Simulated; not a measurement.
# FrCl (rocksalt): the equilibrium volume

Aim: the volume at which the pressure of FrCl (rocksalt) vanishes. This structure was made by substitution into a known type, so it needn't be the compound's stable form.

Computed with an electronic-structure code (DFT PBE, scalar-relativistic, plane waves, PAW, unless a step's input says otherwise).

2 further runs of the same task are left out: 1 that didn't finish, 1 set aside as unsound or not needed.

## 1. Starting point

The structure is cubic, space group Fm-3m (No. 225). The conventional cell has a = 7.564 Å, b = 7.564 Å, c = 7.564 Å, α = 90.00°, β = 90.00°, γ = 90.00°. Fr (site symmetry m-3m) has 6 Cl at 3.78 Å as nearest neighbours. Cl (site symmetry m-3m) has 6 Fr at 3.78 Å as nearest neighbours.

As a file:

```cif
data_structure
_symmetry_space_group_name_H-M 'P 1'
_symmetry_Int_Tables_number 1
_cell_length_a 5.3488
_cell_length_b 5.3488
_cell_length_c 5.3488
_cell_angle_alpha 60.000
_cell_angle_beta 60.000
_cell_angle_gamma 60.000
_cell_volume 108.21
loop_
_atom_site_label
_atom_site_type_symbol
_atom_site_fract_x
_atom_site_fract_y
_atom_site_fract_z
_atom_site_occupancy
Fr1 Fr 0.50000 0.50000 0.50000 1
Cl1 Cl 0.00000 0.00000 0.00000 1
```

## 2. At the starting volume

Input file input.yaml:

```yaml
crystal:
  lattice:
    - [0.0, 3.7821597961, 3.7821597961]
    - [3.7821597961, 0.0, 3.7821597961]
    - [3.7821597961, 3.7821597961, 0.0]
  atoms:
    - { symbol: Fr, position: [0.5, 0.5, 0.5] }
    - { symbol: Cl, position: [0.0, 0.0, 0.0] }
basis:
  ecutwfc: 600
  ecutrho_ratio: 5
kpoints:
  mp_grid: { grid: [8, 8, 8] }
hamiltonian:
  xc: pbe
scf:
  occupations: { method: gaussian, width: 0.05 }
output:
  forces: true
  stress: true
  eigenvalues: true
```

What it wrote (excerpt; [...] marks lines left out):

```text
Warning: RAYON_NUM_THREADS=2 ignored (pool sized by the plan → 2); use --threads N
[...]
Pseudopotentials: kind: paw
Pseudopotential: Fr, paw, valence charge 19, recommended cutoff 480 eV (normal), Fr.paw
Pseudopotential: Cl, paw, valence charge 7, recommended cutoff 420 eV (normal), Cl.paw
Functional definition: PBE
[...]
Crystal: 2 atoms, lattice volume = 108.206 Å³
Basis set: ecut = 600 eV, 3695 PW (Γ), exchange–correlation on 96×96×96 points (8 copies of the dense FFT grid, shifted against one another)
Bands: 17, of which v1, the nominal top of the filled ones, is band 13 counted from 1 (12 counted from 0)
Symmetry: 48 space group operations
Space group: Fm-3m (ITA 225), of the structure as read, at distance tolerance 4.8e-5 Å
k-points: 29 of 512
[...]
SCF iter   1: F=—  HF=-15799.188482 eV  |F-HF|=—  |Δ(HF+E_count)|=         —  Δρ=4.66e-2  dr2=4.97e0  ethr=3.10e-3  ⟨swp⟩=6.3  Hψ=2837  notcnv=0
[...]
SCF iter   7: F=-15797.406298 eV  HF=-15797.406298 eV  |F-HF|=1.99e-8  |Δ(HF+E_count)|=   9.86e-8  Δρ=2.96e-6  dr2=3.62e-9  ethr=3.85e-10  ⟨swp⟩=8.1  Hψ=3191  notcnv=0
[...]
SCF converged after 7 iterations
Free energy (F): -15797.406298 eV
[...]
E sigma→0 (E₀):  -15797.406298 eV
Fermi energy:    3.243157 eV
[...]
--- Forces (eV/Å), atoms counted from 1 ---
  atom   1  Fr     0.00000000    -0.00000000    -0.00000000
  atom   2  Cl    -0.00000000     0.00000000    -0.00000000
[...]
--- Stress (GPa, compression-positive) ---
       -1.114345       0.000000       0.000000
        0.000000      -1.114345      -0.000000
        0.000000      -0.000000      -1.114345
  P = ⅓ Tr σ = -1.1143 GPa (-11.143 kbar)
--- Band table (eV; the first three rows and the last of 29) ---
  k-point 0: bands = ["-49.1387", "-49.1387", "-49.1387", "-49.1364", "-49.1364", "-20.1192", "-10.5467", "-3.8122", "-3.8122", "-3.8122", "1.2263", "1.2263", "1.2263", "5.2445", "8.1643", "8.1643", "8.1643"]
[...]
```

It took 20 s on 2 threads of an x86-64 CPU, shared host; peak memory 0.61 GiB.

Result: volume 54.103 Å³/atom, pressure -1.11 GPa, gap on the mesh 4.00 eV.

## 3. Volume 53.701 Å³/atom

Edit input.yaml of step 2 so:

```diff
@@ -2,5 +2,5 @@
   lattice:
-    - [0.0, 3.7821597961, 3.7821597961]
-    - [3.7821597961, 0.0, 3.7821597961]
-    - [3.7821597961, 3.7821597961, 0.0]
+    - [0.0, 3.7727706588, 3.7727706588]
+    - [3.7727706588, 0.0, 3.7727706588]
+    - [3.7727706588, 3.7727706588, 0.0]
   atoms:
```

What it wrote (excerpt; [...] marks lines left out):

```text
Warning: RAYON_NUM_THREADS=2 ignored (pool sized by the plan → 2); use --threads N
[...]
Pseudopotentials: kind: paw
Pseudopotential: Fr, paw, valence charge 19, recommended cutoff 480 eV (normal), Fr.paw
Pseudopotential: Cl, paw, valence charge 7, recommended cutoff 420 eV (normal), Cl.paw
Functional definition: PBE
[...]
Crystal: 2 atoms, lattice volume = 107.402 Å³
Basis set: ecut = 600 eV, 3647 PW (Γ), exchange–correlation on 96×96×96 points (8 copies of the dense FFT grid, shifted against one another)
Bands: 17, of which v1, the nominal top of the filled ones, is band 13 counted from 1 (12 counted from 0)
Symmetry: 48 space group operations
Space group: Fm-3m (ITA 225), of the structure as read, at distance tolerance 4.8e-5 Å
k-points: 29 of 512
[...]
SCF iter   1: F=—  HF=-15799.193206 eV  |F-HF|=—  |Δ(HF+E_count)|=         —  Δρ=4.68e-2  dr2=4.96e0  ethr=3.10e-3  ⟨swp⟩=6.3  Hψ=2843  notcnv=0
[...]
SCF iter   7: F=-15797.411788 eV  HF=-15797.411788 eV  |F-HF|=1.93e-8  |Δ(HF+E_count)|=   1.14e-7  Δρ=2.93e-6  dr2=3.64e-9  ethr=3.85e-10  ⟨swp⟩=8.1  Hψ=3165  notcnv=0
[...]
SCF converged after 7 iterations
Free energy (F): -15797.411788 eV
[...]
E sigma→0 (E₀):  -15797.411788 eV
Fermi energy:    3.298130 eV
[...]
--- Forces (eV/Å), atoms counted from 1 ---
  atom   1  Fr     0.00000000    -0.00000000     0.00000000
  atom   2  Cl    -0.00000000     0.00000000    -0.00000000
[...]
--- Stress (GPa, compression-positive) ---
       -1.073280       0.000000      -0.000000
       -0.000000      -1.073280       0.000000
       -0.000000       0.000000      -1.073280
  P = ⅓ Tr σ = -1.0733 GPa (-10.733 kbar)
--- Band table (eV; the first three rows and the last of 29) ---
  k-point 0: bands = ["-49.0715", "-49.0715", "-49.0715", "-49.0691", "-49.0691", "-20.0532", "-10.5048", "-3.7463", "-3.7463", "-3.7463", "1.2717", "1.2717", "1.2717", "5.3071", "8.2206", "8.2206", "8.2206"]
[...]
```

It took 18 s on 2 threads of an x86-64 CPU, shared host; peak memory 0.61 GiB.

Read off: volume 53.701 Å³/atom, pressure -1.07 GPa, mesh gap 4.02 eV.

## 4. Stepping to 51.016 Å³/atom

Edit input.yaml of step 3 so:

```diff
@@ -2,5 +2,5 @@
   lattice:
-    - [0.0, 3.7727706588, 3.7727706588]
-    - [3.7727706588, 0.0, 3.7727706588]
-    - [3.7727706588, 3.7727706588, 0.0]
+    - [0.0, 3.7088130377, 3.7088130377]
+    - [3.7088130377, 0.0, 3.7088130377]
+    - [3.7088130377, 3.7088130377, 0.0]
   atoms:
```

What it wrote (excerpt; [...] marks lines left out):

```text
Warning: RAYON_NUM_THREADS=2 ignored (pool sized by the plan → 2); use --threads N
[...]
Pseudopotentials: kind: paw
Pseudopotential: Fr, paw, valence charge 19, recommended cutoff 480 eV (normal), Fr.paw
Pseudopotential: Cl, paw, valence charge 7, recommended cutoff 420 eV (normal), Cl.paw
Functional definition: PBE
[...]
Crystal: 2 atoms, lattice volume = 102.032 Å³
Basis set: ecut = 600 eV, 3479 PW (Γ), exchange–correlation on 96×96×96 points (8 copies of the dense FFT grid, shifted against one another)
Bands: 17, of which v1, the nominal top of the filled ones, is band 13 counted from 1 (12 counted from 0)
Symmetry: 48 space group operations
Space group: Fm-3m (ITA 225), of the structure as read, at distance tolerance 4.7e-5 Å
k-points: 29 of 512
[...]
SCF iter   1: F=—  HF=-15799.215654 eV  |F-HF|=—  |Δ(HF+E_count)|=         —  Δρ=4.77e-2  dr2=4.89e0  ethr=3.10e-3  ⟨swp⟩=6.2  Hψ=2835  notcnv=0
[...]
SCF iter   7: F=-15797.442410 eV  HF=-15797.442410 eV  |F-HF|=1.64e-8  |Δ(HF+E_count)|=   1.13e-7  Δρ=2.85e-6  dr2=3.41e-9  ethr=3.85e-10  ⟨swp⟩=8.2  Hψ=3166  notcnv=0
[...]
SCF converged after 7 iterations
Free energy (F): -15797.442410 eV
[...]
E sigma→0 (E₀):  -15797.442410 eV
Fermi energy:    3.700767 eV
[...]
--- Forces (eV/Å), atoms counted from 1 ---
  atom   1  Fr     0.00000000    -0.00000000    -0.00000000
  atom   2  Cl    -0.00000000     0.00000000    -0.00000000
[...]
--- Stress (GPa, compression-positive) ---
       -0.733530      -0.000000      -0.000000
       -0.000000      -0.733530      -0.000000
       -0.000000       0.000000      -0.733530
  P = ⅓ Tr σ = -0.7335 GPa (-7.335 kbar)
--- Band table (eV; the first three rows and the last of 29) ---
  k-point 0: bands = ["-48.5975", "-48.5975", "-48.5975", "-48.5951", "-48.5951", "-19.5890", "-10.2056", "-3.2822", "-3.2822", "-3.2822", "1.5971", "1.5971", "1.5971", "5.7530", "8.6164", "8.6164", "8.6164"]
[...]
```

Run time: 16 s. Hardware: 2 threads of an x86-64 CPU, shared host; peak memory 0.6 GiB.

In short: volume 51.016 Å³/atom, pressure -0.73 GPa, gap on the mesh 4.11 eV.

## 5. Next volume: 48.465 Å³/atom

Edit input.yaml of step 4 so:

```diff
@@ -2,5 +2,5 @@
   lattice:
-    - [0.0, 3.7088130377, 3.7088130377]
-    - [3.7088130377, 0.0, 3.7088130377]
-    - [3.7088130377, 3.7088130377, 0.0]
+    - [0.0, 3.6459396535, 3.6459396535]
+    - [3.6459396535, 0.0, 3.6459396535]
+    - [3.6459396535, 3.6459396535, 0.0]
   atoms:
```

What it wrote (excerpt; [...] marks lines left out):

```text
Warning: RAYON_NUM_THREADS=2 ignored (pool sized by the plan → 2); use --threads N
[...]
Pseudopotentials: kind: paw
Pseudopotential: Fr, paw, valence charge 19, recommended cutoff 480 eV (normal), Fr.paw
Pseudopotential: Cl, paw, valence charge 7, recommended cutoff 420 eV (normal), Cl.paw
Functional definition: PBE
[...]
Crystal: 2 atoms, lattice volume = 96.930 Å³
Basis set: ecut = 600 eV, 3287 PW (Γ), exchange–correlation on 96×96×96 points (8 copies of the dense FFT grid, shifted against one another)
Bands: 17, of which v1, the nominal top of the filled ones, is band 13 counted from 1 (12 counted from 0)
Symmetry: 48 space group operations
Space group: Fm-3m (ITA 225), of the structure as read, at distance tolerance 4.6e-5 Å
k-points: 29 of 512
[...]
SCF iter   1: F=—  HF=-15799.219101 eV  |F-HF|=—  |Δ(HF+E_count)|=         —  Δρ=4.86e-2  dr2=4.82e0  ethr=3.10e-3  ⟨swp⟩=6.3  Hψ=2846  notcnv=0
[...]
SCF iter   7: F=-15797.458903 eV  HF=-15797.458903 eV  |F-HF|=1.29e-8  |Δ(HF+E_count)|=   1.27e-7  Δρ=2.76e-6  dr2=3.44e-9  ethr=3.85e-10  ⟨swp⟩=8.0  Hψ=3115  notcnv=0
[...]
SCF converged after 7 iterations
Free energy (F): -15797.458903 eV
[...]
E sigma→0 (E₀):  -15797.458903 eV
Fermi energy:    4.135684 eV
[...]
--- Forces (eV/Å), atoms counted from 1 ---
  atom   1  Fr     0.00000000    -0.00000000     0.00000000
  atom   2  Cl    -0.00000000     0.00000000    -0.00000000
[...]
--- Stress (GPa, compression-positive) ---
       -0.276797       0.000000      -0.000000
       -0.000000      -0.276797       0.000000
       -0.000000       0.000000      -0.276797
  P = ⅓ Tr σ = -0.2768 GPa (-2.768 kbar)
--- Band table (eV; the first three rows and the last of 29) ---
  k-point 0: bands = ["-48.1028", "-48.1028", "-48.1028", "-48.1003", "-48.1003", "-19.1062", "-9.8859", "-2.7997", "-2.7997", "-2.7997", "1.9467", "1.9467", "1.9467", "6.2276", "9.0278", "9.0278", "9.0278"]
[...]
```

It took 15 s on 2 threads of an x86-64 CPU, shared host; peak memory 0.59 GiB.

This gives: volume 48.465 Å³/atom, pressure -0.28 GPa, mesh gap 4.18 eV.

## 6. Stepping to 47.214 Å³/atom

Edit input.yaml of step 5 so:

```diff
@@ -2,5 +2,5 @@
   lattice:
-    - [0.0, 3.6459396535, 3.6459396535]
-    - [3.6459396535, 0.0, 3.6459396535]
-    - [3.6459396535, 3.6459396535, 0.0]
+    - [0.0, 3.6142886899, 3.6142886899]
+    - [3.6142886899, 0.0, 3.6142886899]
+    - [3.6142886899, 3.6142886899, 0.0]
   atoms:
```

What it wrote (excerpt; [...] marks lines left out):

```text
Warning: RAYON_NUM_THREADS=2 ignored (pool sized by the plan → 2); use --threads N
[...]
Pseudopotentials: kind: paw
Pseudopotential: Fr, paw, valence charge 19, recommended cutoff 480 eV (normal), Fr.paw
Pseudopotential: Cl, paw, valence charge 7, recommended cutoff 420 eV (normal), Cl.paw
Functional definition: PBE
[...]
Crystal: 2 atoms, lattice volume = 94.428 Å³
Basis set: ecut = 600 eV, 3143 PW (Γ), exchange–correlation on 96×96×96 points (8 copies of the dense FFT grid, shifted against one another)
Bands: 17, of which v1, the nominal top of the filled ones, is band 13 counted from 1 (12 counted from 0)
Symmetry: 48 space group operations
Space group: Fm-3m (ITA 225), of the structure as read, at distance tolerance 4.6e-5 Å
k-points: 29 of 512
[...]
SCF iter   1: F=—  HF=-15799.212552 eV  |F-HF|=—  |Δ(HF+E_count)|=         —  Δρ=4.91e-2  dr2=4.77e0  ethr=3.10e-3  ⟨swp⟩=6.3  Hψ=2855  notcnv=0
[...]
SCF iter   7: F=-15797.461051 eV  HF=-15797.461051 eV  |F-HF|=4.53e-9  |Δ(HF+E_count)|=   2.09e-7  Δρ=2.77e-6  dr2=9.29e-9  ethr=3.08e-10  ⟨swp⟩=3.0  Hψ=2057  notcnv=0
[...]
SCF converged after 7 iterations
Free energy (F): -15797.461051 eV
[...]
E sigma→0 (E₀):  -15797.461051 eV
Fermi energy:    4.370324 eV
[...]
--- Forces (eV/Å), atoms counted from 1 ---
  atom   1  Fr     0.00000000    -0.00000000     0.00000000
  atom   2  Cl    -0.00000000     0.00000000    -0.00000000
[...]
--- Stress (GPa, compression-positive) ---
        0.009705       0.000000      -0.000000
        0.000000       0.009705       0.000000
        0.000000       0.000000       0.009705
  P = ⅓ Tr σ = 0.0097 GPa (0.097 kbar)
--- Band table (eV; the first three rows and the last of 29) ---
  k-point 0: bands = ["-47.8421", "-47.8421", "-47.8421", "-47.8395", "-47.8395", "-18.8526", "-9.7146", "-2.5463", "-2.5463", "-2.5463", "2.1349", "2.1349", "2.1349", "6.4814", "9.2439", "9.2439", "9.2439"]
[...]
```

Wall time 15 s (2 threads of an x86-64 CPU, shared host); peak memory 0.59 GiB.

Read off: volume 47.214 Å³/atom, pressure 0.01 GPa, gap on the mesh 4.22 eV.

## 7. Pressure against volume so far

```tsv
step	level	mesh	relaxed	volume (Å³/atom)	pressure (GPa)
2	PBE	8×8×8	nothing	54.103	-1.11
3	PBE	8×8×8	nothing	53.701	-1.07
4	PBE	8×8×8	nothing	51.016	-0.73
5	PBE	8×8×8	nothing	48.465	-0.28
6	PBE	8×8×8	nothing	47.214	0.01
```

How the cell compares, before and after:

| cell as typed | before | after | change |
| --- | --- | --- | --- |
| a (Å) | 5.349 | 5.111 | -4.4 % |
| b (Å) | 5.349 | 5.111 | -4.4 % |
| c (Å) | 5.349 | 5.111 | -4.4 % |
| volume (Å³/atom) | 54.103 | 47.214 | -12.7 % |
| shortest distance (Å) | 3.782 | 3.614 | -4.4 % |
| space group | Fm-3m | Fm-3m | same |

## 8. What came out

```
         quantity                                                                      value
           volume                                                             47.214 Å³/atom
         pressure                                                                   0.01 GPa
conventional cell  a = 7.229 Å, b = 7.229 Å, c = 7.229 Å, α = 90.00°, β = 90.00°, γ = 90.00°
  gap on the mesh                                                                    4.22 eV
```

What this shows: From the first run shown, the volume went from 54.10 to 47.21 Å³/atom (-12.7 %) in 5 runs, where the pressure is zero within 0.01 GPa. Spin–orbit coupling is left out, though the cell holds Fr; in elements this heavy it can shift levels and gaps by tenths of an eV.

These are semilocal Kohn-Sham gaps, which aren't the measured quantity. Such gaps usually fall short of the measured ones.
